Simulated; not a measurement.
# SeO (SMILES O=[Se]): UHSE06/STO-3G

What is the electronic atomisation energy of SeO at UHSE06/STO-3G? 

The results are computed with an electronic-structure code.

50 further runs of the same task are left out: 17 that didn't finish, 33 set aside as unsound or not needed.

## Step 1: The system as given

The species is SeO (2 atoms), meant as a triplet with charge 0. As SMILES, `O=[Se]`. The shape comes from GFN2-xTB, which is rough for such elements, and wasn't checked as a minimum.

Bond lengths: O1–Se2 1.604 Å.

## Step 2: A single-point energy at UHSE06/STO-3G

molecule.yaml reads:

```yaml
crystal:
  periodic: [false, false, false]
  atoms:
    - symbol: O
      position_ang: [0.000000, 0.000000, 0.000000]
    - symbol: Se
      position_ang: [0.000000, 0.000000, 1.604210]
basis:
  gaussian: {orbitals: STO-3G}
magnetization: {spin_polarized: true, initial_magnetization: 2}
hamiltonian: {xc: hse06}
accuracy: high
```

On the command line:

```
dft run molecule.yaml --threads 1 --pin off --max-ram 2610MiB --events-out events.jsonl --progress --plain --runs-dir runs
```

Standard output:

```text
Warning: RAYON_NUM_THREADS=1 ignored (pool sized by the plan → 1); use --threads N
Functional definition: HSE06
  name "HSE06"
  parameter a = 0.25
  parameter omega = 0.11/bohr
  exchange = pbe_x - a*pbe_x_sr(omega) + a*exact_x_sr(omega)
  correlation = pbe_c
301 factors; integrals over basis functions are off by at most 3.3e-8 eV
38 factors; integrals over basis functions are off by at most 1.8e-9 eV
mean field evaluation 1: about -66632.2335 eV, gradient 6.1e0 eV
mean field evaluation 2: about -66630.9280 eV, gradient 1.5e1 eV
mean field evaluation 4: about -66632.5801 eV, gradient 2.7e-1 eV
mean field evaluation 8: about -66632.5924 eV, gradient 4.3e-3 eV
mean field evaluation 16: about -66632.5924 eV, gradient 4.6e-8 eV
mean field -66632.59236306 eV, -2448.7026041491 hartree, gradient 4.6e-8 eV, S^2 2.001176; 0 other end points of the search recorded, 0 dependent functions left out
reference -66632.59236419 eV, -2448.7026041908 hartree; 22, 20 occupied and 1, 3 virtual orbitals, 301 factors
Total energy: -66632.59236419 eV, -2448.7026041908 hartree
```

Run time: 1.6 s. Hardware: 1 thread of Arm Neoverse V1, shared host; peak memory 0.11 GiB.

## Step 3: The O atom, same level

input.yaml reads:

```yaml
crystal:
  periodic: [false, false, false]
  atoms:
    - {symbol: O, position_ang: [0.000000, 0.000000, 0.000000]}
basis:
  gaussian: {orbitals: STO-3G}
magnetization: {spin_polarized: true, initial_magnetization: 2}
hamiltonian: {xc: hse06}
accuracy: high
```

Run the same way, it converges to -73.97333 Eh (log not shown).

## Step 4: The Se atom, same level

run.yaml reads:

```yaml
basis:
  gaussian: {orbitals: STO-3G}
crystal:
  periodic: [false, false, false]
  atoms:
    - symbol: Se
      position_ang: [0.000000, 0.000000, 0.000000]
magnetization: {spin_polarized: true, initial_magnetization: 2}
hamiltonian: {xc: hse06}
accuracy: high
```

Run the same way, it converges to -2374.58010 Eh (log not shown).

## Step 5: Outcome

Level: UHSE06/STO-3G.

| quantity | value |
| --- | --- |
| molecule: total energy | -2448.70260 Eh |
| molecule: ⟨S²⟩ | 2.001 |
| O atom: total energy | -73.97333 Eh |
| O atom: ⟨S²⟩ | 2.000 |
| Se atom: total energy | -2374.58010 Eh |
| Se atom: ⟨S²⟩ | 2.000 |
| electronic atomisation energy | 4.059 eV |

In words: Taking the molecule apart into free atoms costs 4.06 eV (94 kcal/mol), before zero-point energy and without spin-orbit coupling. In a minimal basis such a difference can be off by several eV, whatever the method.
